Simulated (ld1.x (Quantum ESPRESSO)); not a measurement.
# Copper: generating and testing an ultrasoft potential

Aim: build the potential from the settings below, then test how well it stands in for the atom: other configurations, scattering, ghost states and the plane-wave cutoff that it needs.

Program: ld1.x (Quantum ESPRESSO) 7.5. Reference atom: LDA (PW92), scalar-relativistic, spherical and spin-unpolarised. All values are calculated.

### 1 The atom and the settings

The settings as typed:

- element: copper (Cu, Z = 29)
- type: ultrasoft
- frozen core: [Ne]
- valence charge: 19
- reference configuration: 3s2 3p6 3d10 4s1 4p0
- partial waves: 3s (bound): rcut 0.95, rcutus 1.25 bohr; 4s (bound): rcut 0.95, rcutus 1.25 bohr; 3p (bound): rcut 1.05, rcutus 1.20 bohr; 4p (bound, empty): rcut 1.05, rcutus 1.20 bohr; 3d (bound): rcut 0.55, rcutus 0.70 bohr; 3d channel at 1.8 Ry: rcut 0.55, rcutus 0.70 bohr
- local potential: all-electron potential smoothed inside 0.95 bohr (lloc = -1)
- core correction: not asked for
- augmentation charge: built from norm-conserving waves at rcut, not smoothed further

### 2 The generation run

Contents of Cu.in:

```
 &input
   title='Cu', zed=29., rel=1, dft='PW', iswitch=3,
   config='[Ar] 3d10 4s1 4p0',
   nld=3, rlderiv=1.35, eminld=-10.0, emaxld=5.0, deld=0.04
 /
 &inputp
   pseudotype=3, tm=.true., lloc=-1, rcloc=0.95,
   nlcc=.false.,
   file_pseudopw='Cu.UPF', file_wfcaegen='ae.wfc', file_wfcncgen='nc.wfc', file_beta='beta', file_chi='chi', file_wfcusgen='us.wfc'
 /
6
3S  1  0   2.00   0.00  0.95  1.25  0.0
4S  2  0   1.00   0.00  0.95  1.25  0.0
3P  2  1   6.00   0.00  1.05  1.20  0.0
4P  3  1   0.00   0.00  1.05  1.20  0.0
3D  3  2  10.00   0.00  0.55  0.70  0.0
3D  3  2   0.00   1.80  0.55  0.70  0.0
 &test
   configts(1)='3s2 3p6 3d10 4s1 4p0'
 /
```

On the command line:

```console
$ ld1.x < Cu.in > Cu.out
```

What the program wrote to Cu.out (without the banner and most projector matrices):

```text
     Program LD1 v.7.5
     --------------------------- All-electron run ----------------------------

     Cu
     scalar relativistic calculation

     atomic number is 29.00
     dft =PW   lsd =0 sic =0 latt =0  beta=0.20 tr2=1.0E-14
     Exchange-correlation= PW
                           (   1   4   0   0   0   0   0)
     mesh =1199 r(mesh) = 100.25372 a.u. xmin = -7.00 dx = 0.01250
     1 Ry =  13.60569312 eV, c = 137.03599908

     n l     nl                  e(Ry)          e(Ha)          e(eV)
     1 0     1S 1( 2.00)      -649.2397      -324.6199     -8833.3565
     2 0     2S 1( 2.00)       -77.9374       -38.9687     -1060.3921
     2 1     2P 1( 6.00)       -67.3560       -33.6780      -916.4252
     3 0     3S 1( 2.00)        -8.3899        -4.1949      -114.1499
     3 1     3P 1( 6.00)        -5.2942        -2.6471       -72.0317
     3 2     3D 1(10.00)        -0.3913        -0.1957        -5.3240
     4 0     4S 1( 1.00)        -0.3571        -0.1785        -4.8581
     4 1     4P 1( 0.00)        -0.0574        -0.0287        -0.7816

     final scf error:  2.2E-16 reached in  23 iterations

     Etot =   -3304.526658 Ry,   -1652.263329 Ha,  -44960.375630 eV

     Ekin =    3352.277485 Ry,    1676.138742 Ha,   45610.058723 eV
     Encl =   -7962.292048 Ry,   -3981.146024 Ha, -108332.502157 eV
     Eh   =    1435.291357 Ry,     717.645679 Ha,   19528.133752 eV
     Exc  =    -129.803453 Ry,     -64.901727 Ha,   -1766.065949 eV

     normalization and overlap integrals

     s(1S/1S) =  1.000000  <r> =   0.0522  <r2> =    0.0037  r(max) =   0.0341
     s(2S/2S) =  1.000000  <r> =   0.2357  <r2> =    0.0655  r(max) =   0.1960
     s(2P/2P) =  1.000000  <r> =   0.2066  <r2> =    0.0524  r(max) =   0.1585
     s(3S/3S) =  1.000000  <r> =   0.7133  <r2> =    0.5890  r(max) =   0.6112
     s(3P/3P) =  1.000000  <r> =   0.7502  <r2> =    0.6671  r(max) =   0.6189
     s(3D/3D) =  1.000000  <r> =   1.0469  <r2> =    1.5705  r(max) =   0.5961
     s(4S/4S) =  1.000000  <r> =   2.8944  <r2> =    9.8876  r(max) =   2.2428
     s(4P/4P) =  1.000000  <r> =   4.8673  <r2> =   29.4081  r(max) =   3.5173

     ------------------------ End of All-electron run ------------------------

     --------------------- Generating US pseudopotential ---------------------

      Generating local potential from pseudized AE potential:
      Matching radius rcloc =   0.9500

      Local pseudo, rcloc= 0.959 Estimated cut-off energy=    27.19 Ry

      Wfc   3S  rcut= 0.959  Using Troullier-Martins method
      Wfc-us  3S rcutus= 1.262  Estimated cut-off energy=    34.42 Ry

      Wfc   4S  rcut= 0.959  Using Troullier-Martins method
      Wfc-us  4S rcutus= 1.262  Estimated cut-off energy=    70.75 Ry

      Wfc   3P  rcut= 1.059  Using Troullier-Martins method
      Wfc-us  3P rcutus= 1.200  Estimated cut-off energy=    58.07 Ry

      Wfc   4P  rcut= 1.059  Using Troullier-Martins method
      Wfc-us  4P rcutus= 1.200  Estimated cut-off energy=   107.04 Ry

      Wfc   3D  rcut= 0.553  Using Troullier-Martins method
      Wfc-us  3D rcutus= 0.693  Estimated cut-off energy=   233.09 Ry

      Wfc   3D  rcut= 0.553  Using Troullier-Martins method
      Wfc-us  3D rcutus= 0.693  Estimated cut-off energy=   239.21 Ry

     ------------------- End of pseudopotential generation -------------------

     [... the all-electron block is printed once more ...]


     Computing logarithmic derivative in   1.35185

       Warning: n=3, l=1 expected 1 nodes, found 0
       Setting wfc to zero for this iteration
       (This warning will only be printed once per wavefunction)

       Zero norm: self consistency problem; state:  5 (l=  1, j=0.0)
     Computing logarithmic derivative in   1.35185
     Computing the partial wave expansion
     R is outside the sphere for l=    0 j= 0.00
     R is outside the sphere for l=    0 j= 0.00
     R is outside the sphere for l=    1 j= 0.00
     R is outside the sphere for l=    1 j= 0.00
     R is outside the sphere for l=    2 j= 0.00
     R is outside the sphere for l=    2 j= 0.00

     ---------------------- Testing the pseudopotential ----------------------

     Cu
     scalar relativistic calculation

     atomic number is 29.00   valence charge is 19.00
     dft =PW   lsd =0 sic =0 latt =0  beta=0.20 tr2=1.0E-14
     mesh =1199 r(mesh) = 100.25372 xmin = -7.00 dx = 0.01250

     n l     nl             e AE (Ry)        e PS (Ry)    De AE-PS (Ry)
     1 0     3S   1( 2.00)       -8.38986       -8.44552        0.05566  !
     2 1     3P   1( 6.00)       -5.29423       -5.34995        0.05572  !
     3 2     3D   1(10.00)       -0.39130       -0.44685        0.05554  !
     2 0     4S   1( 1.00)       -0.35707       -0.29528       -0.06179  !
     3 1     4P   1( 0.00)       -0.05745       -0.05745        0.00000

     eps = 4.0E-15  iter = 23

     Etot =   -3304.526658 Ry,   -1652.263329 Ha,  -44960.375630 eV
     Etotps =  -394.105685 Ry,    -197.052843 Ha,   -5362.081015 eV

     Ekin =     194.852900 Ry,      97.426450 Ha,    2651.108763 eV
     Encl =    -904.437743 Ry,    -452.218872 Ha,  -12305.502381 eV
     Ehrt =     352.060852 Ry,     176.030426 Ha,    4790.031914 eV
     Ecxc =     -36.950525 Ry,     -18.475262 Ha,    -502.737504 eV
     Epseu=       0.368830 Ry,       0.184415 Ha,       5.018193 eV

     ---------------------- End of pseudopotential test ----------------------
```

Wall time 3 s (1 thread of Neoverse-V1, shared host). This counts the later configuration tests of the new file too.

All-electron and pseudo partial waves u(r) = r·R(r), from the program's wave files:

```
r (bohr)    3s AE   3s PS
   0.062   0.0776  0.2233
   0.125  -0.6033  0.4425
   0.188  -0.6605  0.6463
   0.250  -0.3003  0.8255
   0.312   0.1879  0.9781
   0.375   0.6417  1.1020
   0.438   0.9812  1.1918
   0.500   1.1925  1.2462
   0.562   1.2973  1.2677
   0.625   1.3201  1.2581
   0.688   1.2836  1.2204
   0.750   1.2106  1.1606
   0.812   1.1165  1.0834
   0.875   1.0107  0.9927
   0.938   0.9029  0.8953
   1.000   0.7998  0.7978
   1.062   0.7028  0.7030
   1.125   0.6122  0.6126
   1.188   0.5303  0.5304
   1.250   0.4584  0.4584
   1.312   0.3947  0.3947
   1.375   0.3381  0.3381
   1.438   0.2887  0.2887
   1.500   0.2466  0.2466
   1.562   0.2102  0.2102
   1.625   0.1785  0.1785
```

[end of part 1 of 2]
